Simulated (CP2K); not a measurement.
**U-revPBE-D3(BJ)/TZV2P-MOLOPT-PBE-GTH (core potential) run of GaClF (SMILES [F][Ga][Cl])**

Aim: the vertical doublet–quartet gap of GaClF at U-revPBE-D3(BJ)/TZV2P-MOLOPT-PBE-GTH (core potential), from 2 runs. 

The results are computed with CP2K 2026.2.

1 further run of the same task is left out (set aside as unsound or not needed).

**1. The molecule**

GaClF has 3 atoms, charge 0, and is taken as a doublet. As SMILES, `[F][Ga][Cl]`. The coordinates come from a PBE0-D4/def2-TZVP relaxation.

Bond lengths: F1–Ga2 1.758 Å, Ga2–Cl3 2.157 Å. Angles: F1–Ga2–Cl3 117.7°.

**2. A single-point energy at U-revPBE-D3(BJ)/TZV2P-MOLOPT-PBE-GTH (core potential)**

File molecule.xyz:

```xyz
3

F     -1.421100     0.295900    -0.754800
Ga     0.066400     0.649600     0.112200
Cl     1.343900    -1.010300     0.629300
```

File run.inp:

```
&FORCE_EVAL
 METHOD QUICKSTEP
 &DFT
  BASIS_SET_FILE_NAME BASIS_MOLOPT_UZH
  POTENTIAL_FILE_NAME POTENTIAL_UZH
  MULTIPLICITY 2
  UNRESTRICTED_KOHN_SHAM T
  &QS
   METHOD GPW
   EPS_DEFAULT 1.0E-10
  &END QS
  &MGRID
   CUTOFF 400
   REL_CUTOFF 50
   NGRIDS 4
  &END MGRID
  &POISSON
   PERIODIC NONE
   POISSON_SOLVER MULTIPOLE
  &END POISSON
  &SCF
   SCF_GUESS ATOMIC
   EPS_SCF 1.0E-05
   MAX_SCF 40
   &OT
    MINIMIZER DIIS
    PRECONDITIONER FULL_ALL
   &END OT
   &OUTER_SCF
    EPS_SCF 1.0E-05
    MAX_SCF 2
   &END OUTER_SCF
  &END SCF
  &XC
   &XC_FUNCTIONAL
    &PBE
     PARAMETRIZATION REVPBE
    &END PBE
   &END XC_FUNCTIONAL
   &VDW_POTENTIAL
    POTENTIAL_TYPE PAIR_POTENTIAL
    &PAIR_POTENTIAL
     TYPE DFTD3(BJ)
     PARAMETER_FILE_NAME dftd3.dat
     REFERENCE_FUNCTIONAL revPBE
     R_CUTOFF 15
    &END PAIR_POTENTIAL
   &END VDW_POTENTIAL
  &END XC
  &PRINT
   &MOMENTS
    PERIODIC F
    REFERENCE COM
    MAX_MOMENT 1
   &END MOMENTS
   &MO_CUBES
    NLUMO 2
    NHOMO -1
    WRITE_CUBE F
   &END MO_CUBES
   &HIRSHFELD OFF
   &END HIRSHFELD
  &END PRINT
 &END DFT
 &SUBSYS
  &CELL
   ABC 9.8 8.7 8.4
   PERIODIC NONE
  &END CELL
  &TOPOLOGY
   COORD_FILE_NAME molecule.xyz
   COORD_FILE_FORMAT XYZ
   &CENTER_COORDINATES
   &END CENTER_COORDINATES
  &END TOPOLOGY
  &KIND F
   BASIS_SET TZV2P-MOLOPT-PBE-GTH-q7
   POTENTIAL GTH-PBE-q7
  &END KIND
  &KIND Ga
   BASIS_SET TZV2P-MOLOPT-PBE-GTH-q13
   POTENTIAL GTH-PBE-q13
  &END KIND
  &KIND Cl
   BASIS_SET TZV2P-MOLOPT-PBE-GTH-q7
   POTENTIAL GTH-PBE-q7
  &END KIND
 &END SUBSYS
&END FORCE_EVAL

&GLOBAL
 PROJECT_NAME run
 RUN_TYPE ENERGY
 PRINT_LEVEL MEDIUM
&END GLOBAL
```

The run is started by

```console
$ OMP_NUM_THREADS=1 cp2k.psmp -i run.inp -o run.out
```

Log:

```text
CP2K| version string:                                       CP2K version 2026.2
[...]
 GLOBAL| Method name                                                        CP2K
[...]
 GLOBAL| Run type                                                         ENERGY
[...]
 DFT| Spin unrestricted (spin-polarized) Kohn-Sham calculation               UKS
 DFT| Multiplicity                                                             2
[...]
 DFT| Charge                                                                   0
[...]
 FUNCTIONAL| PBE:
[...]
 QS| Method:                                                                 GPW
[...]
 QS| Density cutoff [a.u.]:                                                200.0
[...]
 QS| Relative density cutoff [a.u.]:                                        25.0
[...]
                             - Atoms:                                          3
[...]
                             - Spherical basis functions:                     99
[...]
 Number of electrons:                                                         14
[...]
     1 OT DIIS     0.15E+00    2.5     0.07932078      -112.6252617023 -1.13E+02
[...]
    18 OT DIIS     0.15E+00    2.5     0.00000682      -113.9170843925 -8.14E-08
  *** SCF run converged in    18 steps ***
[...]
  Overlap energy of the core charge distribution:               0.00000001861265
  Self energy of the core charge distribution:               -195.34883688172280
  Core Hamiltonian energy:                                     55.13417912980790
  Hartree energy:                                              44.13361658774698
  Exchange-correlation energy:                                -17.83232490573102
  Dispersion energy:                                           -0.00371834116956
  Total energy:                                              -113.91708439245586
[...]
                     Mulliken Population Analysis
 #  Atom  Element  Kind  Atomic population (alpha,beta) Net charge  Spin moment
       1     F        1         3.742271     3.655228    -0.397499     0.087043
       2     Ga       2         6.509596     5.777067     0.713337     0.732529
       3     Cl       3         3.748133     3.567705    -0.315838     0.180428
 # Total charge and spin       14.000000    13.000000    -0.000000     1.000000
[...]
  Dipole moment [Debye]
    X=  0.8188803E+00 Y=  0.1677322E+01 Z=  0.6494550E+00  Total=      1.9763007
[...]
 WARNING : did not converge in ot_eigensolver
 number of iterations          299  exceeded maximum
 current gradient / target gradient   6.0080347350738986E-005  /    1.0000000000000001E-005
[...]
 HOMO - LUMO gap [eV] :    2.934775
 ENERGY| Total FORCE_EVAL ( QS ) energy [hartree]           -113.917084392455862
[...]
```

It took 58 s on 1 thread of Intel Xeon at 2.70GHz, shared host; peak memory 0.83 GiB.

**3. The quartet, same level**

File run.inp:

```
&global
  project run
  run_type ENERGY
  print_level MEDIUM
&end

&force_eval
  method QS
  &dft
    basis_set_file_name BASIS_MOLOPT_UZH
    potential_file_name POTENTIAL_UZH
    charge 0
    multiplicity 4
    uks T
    &qs
      method GPW
      eps_default 1.0E-10
    &end
    &mgrid
      cutoff 400
      rel_cutoff 50
      ngrids 4
    &end
    &poisson
      periodic NONE
      poisson_solver MULTIPOLE
    &end
    &scf
      scf_guess ATOMIC
      eps_scf 1.0E-05
      max_scf 40
      &ot ON
        minimizer DIIS
        preconditioner FULL_ALL
      &end
      &outer_scf
        eps_scf 1.0E-05
        max_scf 2
      &end
    &end
    &xc
      &xc_functional
        &pbe
          parametrization REVPBE
        &end
      &end
      &vdw_potential
        potential_type PAIR_POTENTIAL
        &pair_potential
          type DFTD3(BJ)
          parameter_file_name dftd3.dat
          reference_functional revPBE
          r_cutoff 15
        &end
      &end
    &end
    &print
      &moments
        periodic F
        reference COM
        max_moment 1
      &end
      &mo_cubes
        nlumo 2
        nhomo -1
        write_cube F
      &end
      &hirshfeld OFF
      &end
    &end
  &end
  &subsys
    &cell
      abc [angstrom] 9.8 8.7 8.4
      periodic NONE
    &end
    &coord
      F     -1.421100     0.295900    -0.754800
      Ga     0.066400     0.649600     0.112200
      Cl     1.343900    -1.010300     0.629300
    &end
    &topology
      &center_coordinates
      &end
    &end
    &kind F
      basis_set TZV2P-MOLOPT-PBE-GTH-q7
      potential GTH-PBE-q7
    &end
    &kind Ga
      basis_set TZV2P-MOLOPT-PBE-GTH-q13
      potential GTH-PBE-q13
    &end
    &kind Cl
      basis_set TZV2P-MOLOPT-PBE-GTH-q7
      potential GTH-PBE-q7
    &end
  &end
&end
```

The run is started by

```console
$ OMP_NUM_THREADS=1 cp2k.psmp -i run.inp > run.out 2>&1
```

Log, cut to the lines that bear on the results:

```text
CP2K| version string:                                       CP2K version 2026.2
[...]
 GLOBAL| Method name                                                        CP2K
[...]
 GLOBAL| Run type                                                         ENERGY
[...]
 DFT| Spin unrestricted (spin-polarized) Kohn-Sham calculation               UKS
 DFT| Multiplicity                                                             4
[...]
 DFT| Charge                                                                   0
[...]
 FUNCTIONAL| PBE:
[...]
 QS| Method:                                                                 GPW
[...]
 QS| Density cutoff [a.u.]:                                                200.0
[...]
 QS| Relative density cutoff [a.u.]:                                        25.0
[...]
                             - Atoms:                                          3
[...]
                             - Spherical basis functions:                     99
[...]
 Number of electrons:                                                         15
[...]
     1 OT DIIS     0.15E+00    2.5     0.07451203      -112.2441338474 -1.12E+02
[...]
    18 OT DIIS     0.15E+00    5.6     0.00000846      -113.6958692665 -1.20E-07
  *** SCF run converged in    18 steps ***
[...]
  Overlap energy of the core charge distribution:               0.00000001861265
  Self energy of the core charge distribution:               -195.34883688172280
  Core Hamiltonian energy:                                     55.19144496629109
  Hartree energy:                                              44.23869858784780
  Exchange-correlation energy:                                -17.77345761634070
  Dispersion energy:                                           -0.00371834116956
  Total energy:                                              -113.69586926648152
[...]
                     Mulliken Population Analysis
 #  Atom  Element  Kind  Atomic population (alpha,beta) Net charge  Spin moment
       1     F        1         3.788523     3.464928    -0.253450     0.323595
       2     Ga       2         7.317964     5.493361     0.188675     1.824603
       3     Cl       3         3.893513     3.041711     0.064776     0.851802
[...]
  Dipole moment [Debye]
    X=  0.1871537E+01 Y= -0.1554723E+01 Z=  0.8927567E+00  Total=      2.5916848
[...]
 HOMO - LUMO gap [eV] :    0.322322
 ENERGY| Total FORCE_EVAL ( QS ) energy [hartree]           -113.695869266481523
[...]
```

Run time: 8.5 min. Hardware: 1 thread of Intel Xeon at 2.70GHz, shared host; peak memory 0.83 GiB.

**4. Summary of results**

Level: U-revPBE-D3(BJ)/TZV2P-MOLOPT-PBE-GTH (core potential).

```
                                        quantity          value
                           doublet: total energy  -113.91708 Eh
                          doublet: dipole moment         1.98 D
     doublet: HOMO energy (highest over α and β)       -6.24 eV
      doublet: LUMO energy (lowest over α and β)       -5.00 eV
                      doublet: dispersion energy   -9.76 kJ/mol
                                   doublet: ⟨S²⟩          0.753
                           quartet: total energy  -113.69587 Eh
                          quartet: dipole moment         2.59 D
     quartet: HOMO energy (highest over α and β)       -2.73 eV
                      quartet: dispersion energy   -9.76 kJ/mol
                                   quartet: ⟨S²⟩          3.755
vertical energy of the quartet above the doublet       6.020 eV
```

**Reading.** At this shape the quartet lies 6.02 eV (139 kcal/mol) above the doublet.
